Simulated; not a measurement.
# BiAu3 (element-swapped structure): how the settings move a single-point run

Question: which choices in the input matter for BiAu3 (element-swapped structure)?

Program: an electronic-structure code. Level of theory: reference: DFT PBE, plane waves, PAW, scalar-relativistic, no spin polarisation. These are calculated values, not measurements.

**1. Starting point**

The structure is cubic, space group Pm-3m (No. 221). Conventional cell: a = 4.370 Å, b = 4.370 Å, c = 4.370 Å, α = 90.00°, β = 90.00°, γ = 90.00°. Au (site symmetry 4/mmm) is surrounded by 8 Au at 3.09 Å and 4 Bi at 3.09 Å. Bi (site symmetry m-3m) has 12 Au at 3.09 Å as nearest neighbours.

As a file:

```
Au Bi
1.0
     4.36964    0.00000    0.00000
     0.00000    4.36964    0.00000
     0.00000    0.00000    4.36964
Au Bi
3 1
Cartesian
  0.0000 2.1848 2.1848
  2.1848 0.0000 2.1848
  2.1848 2.1848 0.0000
  0.0000 0.0000 0.0000
```

**2. Reference**

File input.yaml:

```yaml
crystal:
  lattice:
    - [4.369638, 0.0, 0.0]
    - [0.0, 4.369638, 0.0]
    - [0.0, 0.0, 4.369638]
  atoms:
    - { symbol: Au, position: [0.0, 0.5, 0.5] }
    - { symbol: Au, position: [0.5, 0.0, 0.5] }
    - { symbol: Au, position: [0.5, 0.5, 0.0] }
    - { symbol: Bi, position: [0.0, 0.0, 0.0] }
  symmetry: { tolerance: 0.0003 }
kpoints:
  mp_grid: { grid: [4, 4, 4], shift: [0, 0, 0] }
magnetization:
  spin_polarized: false
scf:
  occupations: { method: fermi_dirac }
hamiltonian:
  pseudopotentials: { kind: paw }
  xc: pbe
basis:
  ecutwfc: 420
output:
  forces: true
  stress: true
  eigenvalues: true
```

Run with:

```console
$ dft run input.yaml --threads 1 --pin off --max-ram 2560MiB --backend cpu --events-out ev --progress --plain --runs-dir out
```

The program printed, shortened:

```text
Warning: RAYON_NUM_THREADS=1 ignored (pool sized by the plan → 1); use --threads N
[...]
Pseudopotentials: kind: paw
Pseudopotential: Au, paw, valence charge 19, recommended cutoff 420 eV (normal), Au.paw
Pseudopotential: Bi, paw, valence charge 15, recommended cutoff 420 eV (normal), Bi.paw
Functional definition: PBE
[...]
Crystal: 4 atoms, lattice volume = 83.433 Å³
Basis set: ecut = 420 eV, 1647 PW (Γ), exchange–correlation on 60×60×60 points (8 copies of the dense FFT grid, shifted against one another)
Bands: 44, of which v1, the nominal top of the filled ones, is band 36 counted from 1 (35 counted from 0)
Symmetry: 48 space group operations
Space group: Pm-3m (ITA 221), of the structure as read, at distance tolerance 1.3e-3 Å
k-points: 10 of 64
[...]
SCF iter   1: F=—  HF=-51844.272751 eV  |F-HF|=—  |Δ(HF+E_count)|=         —  Δρ=2.51e-3  dr2=8.32e-3  ethr=1.77e-3  ⟨swp⟩=7.0  Hψ=1751  notcnv=0  defer=2
[...]
SCF iter   6: F=-51844.270744 eV  HF=-51844.270744 eV  |F-HF|=8.11e-9  |Δ(HF+E_count)|=   4.20e-9  Δρ=6.74e-6  dr2=3.69e-8  ethr=1.39e-10  ⟨swp⟩=9.3  Hψ=2020  notcnv=0
[...]
SCF converged after 6 iterations
Free energy (F): -51844.270744 eV
[...]
E sigma→0 (E₀):  -51844.243218 eV
Entropy (-TS):   -0.055053 eV (-13.763 meV/atom)
Fermi energy:    16.902966 eV
[...]
--- Forces (eV/Å), atoms counted from 1 ---
  atom   1  Au     0.00000000     0.00000000    -0.00000000
  atom   2  Au     0.00000000    -0.00000000     0.00000000
  atom   3  Au     0.00000000    -0.00000000    -0.00000000
  atom   4  Bi    -0.00000000     0.00000000    -0.00000000
[...]
--- Stress (GPa, compression-positive) ---
        0.551797      -0.000000       0.000000
        0.000000       0.551797       0.000000
        0.000000       0.000000       0.551797
  P = ⅓ Tr σ = 0.5518 GPa (5.518 kbar)
--- Band table (eV; the first three rows and the last of 10) ---
[...]
```

Wall time 2.1 s (1 thread of an x86-64 CPU, shared host); peak memory 0.4 GiB.

**3. Variant: occupations.method gaussian, occupations.width 0.1**

Edit input.yaml of step 2 so:

```diff
@@ -16,3 +16,3 @@
 scf:
-  occupations: { method: fermi_dirac }
+  occupations: { method: gaussian, width: 0.1 }
 hamiltonian:
@@ -26 +26,5 @@
   eigenvalues: true
+  write_density: true
+  write_potential: true
+  elf: true
+  volumetric_format: npy
```

Run with:

```console
$ dft run input.yaml --threads 1 --pin off --max-ram 2560MiB --backend cpu --events-out ev --progress --plain --runs-dir out
```

The program printed, shortened:

```text
Warning: RAYON_NUM_THREADS=1 ignored (pool sized by the plan → 1); use --threads N
[...]
Pseudopotentials: kind: paw
Pseudopotential: Au, paw, valence charge 19, recommended cutoff 420 eV (normal), Au.paw
Pseudopotential: Bi, paw, valence charge 15, recommended cutoff 420 eV (normal), Bi.paw
Functional definition: PBE
[...]
Crystal: 4 atoms, lattice volume = 83.433 Å³
Basis set: ecut = 420 eV, 1647 PW (Γ), exchange–correlation on 60×60×60 points (8 copies of the dense FFT grid, shifted against one another)
Bands: 44, of which v1, the nominal top of the filled ones, is band 36 counted from 1 (35 counted from 0)
Symmetry: 48 space group operations
Space group: Pm-3m (ITA 221), of the structure as read, at distance tolerance 1.3e-3 Å
k-points: 10 of 64
[...]
SCF iter   1: F=—  HF=-51844.250701 eV  |F-HF|=—  |Δ(HF+E_count)|=         —  Δρ=2.47e-3  dr2=7.38e-3  ethr=1.77e-3  ⟨swp⟩=7.0  Hψ=1751  notcnv=0  defer=2
[...]
SCF iter   6: F=-51844.248931 eV  HF=-51844.248931 eV  |F-HF|=9.02e-10  |Δ(HF+E_count)|=   7.54e-8  Δρ=6.45e-6  dr2=3.44e-8  ethr=1.39e-10  ⟨swp⟩=13.9  Hψ=3451  notcnv=0
[...]
SCF converged after 6 iterations
Free energy (F): -51844.248931 eV
[...]
E sigma→0 (E₀):  -51844.246359 eV
Entropy (-TS):   -0.005143 eV (-1.286 meV/atom)
Fermi energy:    16.924316 eV
[...]
--- Forces (eV/Å), atoms counted from 1 ---
  atom   1  Au     0.00000000     0.00000000    -0.00000000
  atom   2  Au     0.00000000    -0.00000000    -0.00000000
  atom   3  Au     0.00000000    -0.00000000     0.00000000
  atom   4  Bi    -0.00000000     0.00000000     0.00000000
[...]
--- Stress (GPa, compression-positive) ---
        0.612808      -0.000000       0.000000
        0.000000       0.612808       0.000000
        0.000000       0.000000       0.612808
  P = ⅓ Tr σ = 0.6128 GPa (6.128 kbar)
--- Band table (eV; the first three rows and the last of 10) ---
[...]
```

It took 2.9 s on 1 thread of an x86-64 CPU, shared host; peak memory 0.41 GiB.

Changing the smearing moves the energy by -0.8 meV/atom (σ→0 values).

**4. A further run, with the input changed**

Edit input.yaml of step 2 so:

```diff
@@ -12,3 +12,3 @@
 kpoints:
-  mp_grid: { grid: [4, 4, 4], shift: [0, 0, 0] }
+  mp_grid: { grid: [1, 1, 1], shift: [0, 0, 0] }
 magnetization:
@@ -19,3 +19,3 @@
   pseudopotentials: { kind: paw }
-  xc: pbe
+  xc: pbesol
 basis:
@@ -26 +26,5 @@
   eigenvalues: true
+  write_density: true
+  write_potential: true
+  elf: true
+  volumetric_format: npy
```

Run with:

```console
$ dft run input.yaml --threads 1 --pin off --max-ram 2560MiB --backend cpu --events-out ev --progress --plain --runs-dir out
```

The program printed, shortened:

```text
Warning: RAYON_NUM_THREADS=1 ignored (pool sized by the plan → 1); use --threads N
[...]
Pseudopotentials: kind: paw
Pseudopotential: Au, paw, valence charge 19, recommended cutoff 420 eV (normal), Au.paw
Pseudopotential: Bi, paw, valence charge 15, recommended cutoff 420 eV (normal), Bi.paw
Functional definition: PBEsol
[...]
Crystal: 4 atoms, lattice volume = 83.433 Å³
Basis set: ecut = 420 eV, 1647 PW (Γ), exchange–correlation on 60×60×60 points (8 copies of the dense FFT grid, shifted against one another)
Bands: 44, of which v1, the nominal top of the filled ones, is band 36 counted from 1 (35 counted from 0)
Symmetry: 48 space group operations
Space group: Pm-3m (ITA 221), of the structure as read, at distance tolerance 1.3e-3 Å
k-points: 1
[...]
SCF iter   1: F=—  HF=-51255.478629 eV  |F-HF|=—  |Δ(HF+E_count)|=         —  Δρ=2.97e-2  dr2=1.67e0  ethr=1.77e-3  ⟨swp⟩=7.0  Hψ=170  notcnv=0
[...]
SCF iter   8: F=-51255.021170 eV  HF=-51255.021170 eV  |F-HF|=1.13e-8  |Δ(HF+E_count)|=   5.31e-7  Δρ=6.71e-6  dr2=3.94e-8  ethr=1.39e-10  ⟨swp⟩=13.0  Hψ=326  notcnv=0
[...]
SCF converged after 8 iterations
Free energy (F): -51255.021170 eV
[...]
E sigma→0 (E₀):  -51254.810037 eV
Entropy (-TS):   -0.422264 eV (-105.566 meV/atom)
Fermi energy:    15.215640 eV
[...]
--- Forces (eV/Å), atoms counted from 1 ---
  atom   1  Au    -0.00000000    -0.00000000     0.00000000
  atom   2  Au     0.00000000     0.00000000     0.00000000
  atom   3  Au     0.00000000     0.00000000     0.00000000
  atom   4  Bi     0.00000000    -0.00000000     0.00000000
[...]
--- Stress (GPa, compression-positive) ---
       24.200994       0.000000      -0.000000
        0.000000      24.200994       0.000000
        0.000000       0.000000      24.200994
  P = ⅓ Tr σ = 24.2010 GPa (242.010 kbar)
--- Band table (eV) ---
[...]
```

It took 1.3 s on 1 thread of an x86-64 CPU, shared host; peak memory 0.35 GiB.

**5. A look at that input**

This run ends as converged. It gives a pressure of 24 GPa, far from the sound run.

In the input, kpoints.mp_grid.grid is [1, 1, 1]. One k-point can't sample the Brillouin zone of so small a cell.

The way back: set kpoints.mp_grid.grid to [4, 4, 4].

Total energies don't compare across a change of functional; the pressure goes from 0.6 to 24.2 GPa. The k-point mesh changed too.

**6. Changed: mp_grid.grid [6, 6, 6], occupations.width 0.025, n_extra_bands 4**

Edit input.yaml of step 2 so:

```diff
@@ -12,3 +12,3 @@
 kpoints:
-  mp_grid: { grid: [4, 4, 4], shift: [0, 0, 0] }
+  mp_grid: { grid: [6, 6, 6], shift: [0, 0, 0] }
 magnetization:
@@ -16,3 +16,4 @@
 scf:
-  occupations: { method: fermi_dirac }
+  occupations: { method: fermi_dirac, width: 0.025 }
+  n_extra_bands: 4
 hamiltonian:
```

Run with:

```console
$ dft run input.yaml --threads 1 --pin off --max-ram 2560MiB --backend cpu --events-out ev --progress --plain --runs-dir out
```

The program printed:

```text
Warning: RAYON_NUM_THREADS=1 ignored (pool sized by the plan → 1); use --threads N
scf.n_extra_bands = 4 over 36 filled bands (N_el = 72.0): the run solves 40 bands
Engine: dft, x86_64-unknown-linux-gnu
Pseudopotentials: kind: paw
Pseudopotential: Au, paw, valence charge 19, recommended cutoff 420 eV (normal), Au.paw
Pseudopotential: Bi, paw, valence charge 15, recommended cutoff 420 eV (normal), Bi.paw
Functional definition: PBE
  parameter kappa = 0.804
  parameter beta = 0.06672455060314922
  exchange = pbe_x(kappa = kappa, mu = beta*pi^2/3)
  correlation = pbe_c(beta = beta)
Crystal: 4 atoms, lattice volume = 83.433 Å³
Basis set: ecut = 420 eV, 1647 PW (Γ), exchange–correlation on 60×60×60 points (8 copies of the dense FFT grid, shifted against one another)
Bands: 40, of which v1, the nominal top of the filled ones, is band 36 counted from 1 (35 counted from 0)
Symmetry: 48 space group operations
Space group: Pm-3m (ITA 221), of the structure as read, at distance tolerance 1.3e-3 Å
k-points: 20 of 216
Non-local potential: Au, projectors of the file, l = 0: 3, l = 1: 2, l = 2: 2, l = 3: 1
Non-local potential: Bi, projectors of the file, l = 0: 2, l = 1: 2, l = 2: 2, l = 3: 2
PAW form: soft (Blöchl's): semilocal exchange-correlation on the pseudo side does not see the compensation charge
PAW one-centre angular grid: Au, 590 points (default); XC on 64 Gauss nodes
PAW one-centre angular grid: Bi, 590 points (default); XC on 64 Gauss nodes
Initial density: superposition of atomic densities (neutral atoms: chi_scale 0, normalization atom), corrected by the library's trained network
Initial wavefunctions: pseudopotential atomic-orbital guess
Functional: x = pbe(κ = 0.804, μ = 0.2195149727645171), c = pbe(β = 0.06672455060314922)
SCF iter   1: F=—  HF=-51844.300626 eV  |F-HF|=—  |Δ(HF+E_count)|=         —  Δρ=1.94e-3  dr2=2.15e-3  ethr=1.77e-3  ⟨swp⟩=6.1  Hψ=2637  notcnv=0
preconditioner: auto → Resta (q_TF=auto, 2.662 Å⁻¹)  ε∞=7.6  [insulator: Δε(μ)=0.148 eV  Ē_g=10.929 eV  σ=0.025 eV  W_gap=0.72  n_scr=26 (ndim 8)  ℏωp=28.2 eV  f_vac=0.000  D(μ)=2.03/eV (n_scr^D=18)  ε∞_Penn≈7.6]
SCF iter   2: F=—  HF=-51844.303292 eV  |F-HF|=—  |Δ(HF+E_count)|=   2.67e-3  Δρ=9.01e-4  dr2=4.80e-4  ethr=2.99e-6  ⟨swp⟩=2.9  Hψ=1930  notcnv=0  defer=2
SCF iter   3: F=—  HF=-51844.303306 eV  |F-HF|=—  |Δ(HF+E_count)|=   1.43e-5  Δρ=2.56e-4  dr2=6.42e-5  ethr=6.66e-7  ⟨swp⟩=2.0  Hψ=1270  notcnv=0  defer=2
SCF iter   4: F=—  HF=-51844.303271 eV  |F-HF|=—  |Δ(HF+E_count)|=   3.48e-5  Δρ=4.12e-5  dr2=1.72e-6  ethr=8.92e-8  ⟨swp⟩=2.0  Hψ=1157  notcnv=0  defer=2
SCF iter   5: F=—  HF=-51844.303271 eV  |F-HF|=—  |Δ(HF+E_count)|=   1.49e-7  Δρ=1.17e-5  dr2=1.40e-7  ethr=2.39e-9  ⟨swp⟩=2.0  Hψ=1173  notcnv=0  defer=2
SCF iter   6: F=-51844.303271 eV  HF=-51844.303271 eV  |F-HF|=1.56e-9  |Δ(HF+E_count)|=   4.23e-8  Δρ=2.50e-6  dr2=7.86e-9  ethr=1.39e-10  ⟨swp⟩=5.0  Hψ=2951  notcnv=0
SCF 1 converged in 6 iterations: F = -51844.303271 eV  dr2 = 7.86e-9
SCF converged after 6 iterations
Free energy (F): -51844.303271 eV
Harris-Foulkes:  -51844.303271 eV  (|F-HF|=1.56e-9)
Internal energy: -51844.299239 eV  (E = F + TS)
E sigma→0 (E₀):  -51844.301255 eV
Entropy (-TS):   -0.004032 eV (-1.008 meV/atom)
Fermi energy:    16.951818 eV
--- Per-component energies (eV) ---
  E_band       = -830.661484
  E_kinetic    = 2116.332921
  E_local      = -7191.740994  (includes V_loc(G=0)·N_el)
  E_nonlocal   = 783.988323
  E_hartree    = 2901.433639
  E_xc         = -835.153613
  E_vxc        = -969.506633  (∫ρ·V_xc dr)
  E_paw        = -39784.019262  (= ΣΔE_a)
  E_vpaw       = -1372.608165  (= ΣTr[D̂ρ^β])
  E_aug_tail   = 0.003882  (compensation charges beyond the density's cutoff)
  E_ewald      = -9835.144136
  E_smearing   = -0.004032  (= −TS)
  E_closure    = 0.000000  (closes the sum)
  Σ components = -51844.303271   (vs F -51844.303271, Δ=0.00e0)
--- Forces (eV/Å), atoms counted from 1 ---
  atom   1  Au     0.00000000     0.00000000     0.00000000
  atom   2  Au     0.00000000    -0.00000000     0.00000000
  atom   3  Au     0.00000000    -0.00000000     0.00000000
  atom   4  Bi     0.00000000     0.00000000     0.00000000
  max |Σ_I F_I| component: 2.53e-28 eV/Å
--- Stress (GPa, compression-positive) ---
        0.585799       0.000000      -0.000000
       -0.000000       0.585799       0.000000
        0.000000       0.000000       0.585799
  P = ⅓ Tr σ = 0.5858 GPa (5.858 kbar)
--- Band table (eV; the first three rows and the last of 20) ---
  k-point 0: bands = ["-88.4168", "-88.4128", "-88.4128", "-39.9087", "-39.9087", "-39.9087", "-39.8897", "-39.8897", "-39.8897", "-39.8008", "-39.8008", "-39.8008", "-6.1500", "-6.1500", "-6.1419", "-6.1419", "-6.1419", "4.4156", "10.5198", "11.5125", "11.5125", "11.5440", "11.5440", "11.5440", "13.1888", "13.1888", "13.1888", "13.9689", "13.9689", "14.3791", "14.5907", "14.7412", "14.7412", "14.7412", "15.0225", "15.0225", "15.0225", "19.6864", "19.6864", "22.7083"]
  k-point 1: bands = ["-88.4165", "-88.4131", "-88.4128", "-39.9069", "-39.9069", "-39.9063", "-39.8903", "-39.8903", "-39.8898", "-39.8034", "-39.8020", "-39.8020", "-6.1489", "-6.1455", "-6.1417", "-6.1413", "-6.1413", "4.5836", "10.5861", "11.3244", "11.5869", "11.5869", "11.5908", "11.6818", "12.9523", "12.9523", "13.1207", "13.2024", "13.8942", "13.9578", "14.2295", "14.2295", "14.2433", "14.7415", "15.9192", "15.9192", "15.9991", "19.6800", "20.1175", "22.5628"]
  k-point 2: bands = ["-88.4159", "-88.4137", "-88.4128", "-39.9028", "-39.9028", "-39.9012", "-39.8920", "-39.8920", "-39.8900", "-39.8090", "-39.8044", "-39.8044", "-6.1468", "-6.1413", "-6.1401", "-6.1401", "-6.1364", "4.9897", "9.9912", "11.3420", "11.6415", "11.6415", "11.6986", "12.1270", "12.7424", "12.7424", "12.7549", "12.9708", "13.5785", "13.6725", "13.6725", "13.7549", "14.0395", "14.7422", "15.7059", "17.2553", "17.2553", "19.6736", "21.2144", "21.5117"]
  k-point 19: bands = ["-88.4141", "-88.4141", "-88.4141", "-39.9211", "-39.9211", "-39.9211", "-39.8670", "-39.8670", "-39.8670", "-39.8651", "-39.7852", "-39.7852", "-6.1501", "-6.1501", "-6.1501", "-6.1238", "-6.1238", "5.5996", "11.1193", "11.1193", "11.1193", "12.4733", "12.4733", "12.4733", "13.2724", "13.2724", "13.2724", "13.3163", "13.3163", "13.3163", "13.4611", "13.4611", "13.7530", "14.4752", "14.4752", "14.4752", "16.1927", "17.5539", "17.5539", "17.5539"]
```

Wall time 3.2 s (1 thread of an x86-64 CPU, shared host); peak memory 0.41 GiB.

Changing the k-point mesh, smearing and band count moves the energy by -14.5 meV/atom (σ→0 values). More than one kind of setting changed, and this run alone doesn't tell their shares apart. Cost: 3.2 s against 2.1 s.

**7. Changing settings: scf.algorithm direct_min, ecutwfc 18.4 Ry, accuracy high**

Edit input.yaml of step 2 so:

```diff
@@ -17,2 +17,3 @@
   occupations: { method: fermi_dirac }
+  algorithm: direct_min
 hamiltonian:
@@ -21,3 +22,3 @@
 basis:
-  ecutwfc: 420
+  ecutwfc: "18.4 Ry"
 output:
@@ -26 +27,2 @@
   eigenvalues: true
+accuracy: high
```

Run with:

```console
$ dft run input.yaml --threads 1 --pin off --max-ram 2560MiB --backend cpu --events-out ev --progress --plain --runs-dir out
```

The program printed, shortened:

```text
Warning: basis.ecutwfc = 250.34475346308957 eV is below the records' recommended 420 eV, and the density's cutoff is lower with it unless basis.ecutrho_ratio is high enough to keep the records' density cutoff: compare with a run at a higher cutoff
Warning: RAYON_NUM_THREADS=1 ignored (pool sized by the plan → 1); use --threads N
[...]
Pseudopotentials: kind: paw
Pseudopotential: Au, paw, valence charge 19, recommended cutoff 420 eV (normal), Au.paw
Pseudopotential: Bi, paw, valence charge 15, recommended cutoff 420 eV (normal), Bi.paw
Functional definition: PBE
[...]
Crystal: 4 atoms, lattice volume = 83.433 Å³
Basis set: ecut = 250.34475346308957 eV, 739 PW (Γ), exchange–correlation on 54×54×54 points (8 copies of the dense FFT grid, shifted against one another)
Bands: 44, of which v1, the nominal top of the filled ones, is band 36 counted from 1 (35 counted from 0)
Symmetry: 48 space group operations
Space group: Pm-3m (ITA 221), of the structure as read, at distance tolerance 1.3e-3 Å
k-points: 10 of 64
[...]
SCF iter   8: F=-51839.587518 eV  HF=-51839.587518 eV  |F-HF|=1.46e-11  |Δ(HF+E_count)|=  1.31e-10  Δρ=1.12e-7  dr2=1.09e-11  ethr=1.66e-12 (applied; sched 1.00e-12)  ⟨swp⟩=2.0  Hψ=809  notcnv=0
[...]
SCF converged after 8 iterations
Stability not checked: this state was not tested for a lower state beside it, because a direct minimisation reached the state, and no test of it is asked (direct_minimisation; see scf.lower_state_search)
Free energy (F): -51839.587518 eV
[...]
E sigma→0 (E₀):  -51839.560383 eV
Entropy (-TS):   -0.054270 eV (-13.567 meV/atom)
Fermi energy:    16.943846 eV
[...]
--- Forces (eV/Å), atoms counted from 1 ---
  atom   1  Au     0.00000000    -0.00000000     0.00000000
  atom   2  Au     0.00000000     0.00000000     0.00000000
  atom   3  Au     0.00000000     0.00000000     0.00000000
  atom   4  Bi     0.00000000     0.00000000     0.00000000
[...]
--- Stress (GPa, compression-positive) ---
       -0.073329       0.000000       0.000000
        0.000000      -0.073329       0.000000
        0.000000       0.000000      -0.073329
  P = ⅓ Tr σ = -0.0733 GPa (-0.733 kbar)
--- Band table (eV; the first three rows and the last of 10) ---
[...]
```

It took 6.9 s on 1 thread of an x86-64 CPU, shared host; peak memory 0.39 GiB.

Changing the solver, cutoff and accuracy level moves the energy by +1.17 eV/atom, and the pressure goes from 0.6 to -0.1 GPa. The log warns that the cutoff is under what these potentials recommend, so the shift holds truncation error. Cost: 8 SCF cycles against 6, 6.9 s against 2.1 s. These settings are too coarse to quote as the system's properties.

**8. Side by side**

```
                                                                run     ending         energy change  pressure (GPa)  gap (eV)  force (eV/Å)  cycles   time
                                                          reference  converged                     0             0.6      0.00          0.00       6  2.1 s
              1: occupations.method gaussian, occupations.width 0.1  converged   -0.8 meV/atom (σ→0)             0.6      0.00          0.00       6  2.9 s
                               2: mp_grid.grid [1, 1, 1], xc pbesol  converged        not comparable            24.2      0.00          0.00       8  1.3 s
3: mp_grid.grid [6, 6, 6], occupations.width 0.025, n_extra_bands 4  converged  -14.5 meV/atom (σ→0)             0.6      0.00          0.00       6  3.2 s
        4: scf.algorithm direct_min, ecutwfc 18.4 Ry, accuracy high  converged         +1.17 eV/atom            -0.1      0.00          0.00       8  6.9 s
```

Times don't compare one to one where runs were asked for different outputs or read a saved state (see the inputs); cycles may leave out searches for a lower state.

Residual by cycle in the longest SCF loop of each run; runs are numbered as in the table. The quantity is the density residual dr2, in eV.

```
cycle  reference    run 1    run 2    run 3    run 4
    1    0.00832  0.00738     1.67  0.00215    0.298
    2    0.00244  0.00229     0.57   4.8e-4    0.154
    3     6.0e-5   8.6e-5   0.0564   6.4e-5  0.00291
    4     2.3e-6   4.5e-6  0.00502   1.7e-6   2.0e-6
    5     3.2e-7   5.8e-7   8.4e-4   1.4e-7   5.1e-8
    6     3.7e-8   3.4e-8   2.9e-5   7.9e-9   6.5e-9
    7          -        -   2.7e-6        -  3.4e-10
    8          -        -   3.9e-8        -  1.1e-11
```

Run 4 ran under the cutoff that the potentials recommend, as the log warns, so basis error is mixed into its values.

Caveats on the reference run: its mesh is coarse for a cell with so small a gap or none; the structure is made up and not relaxed.
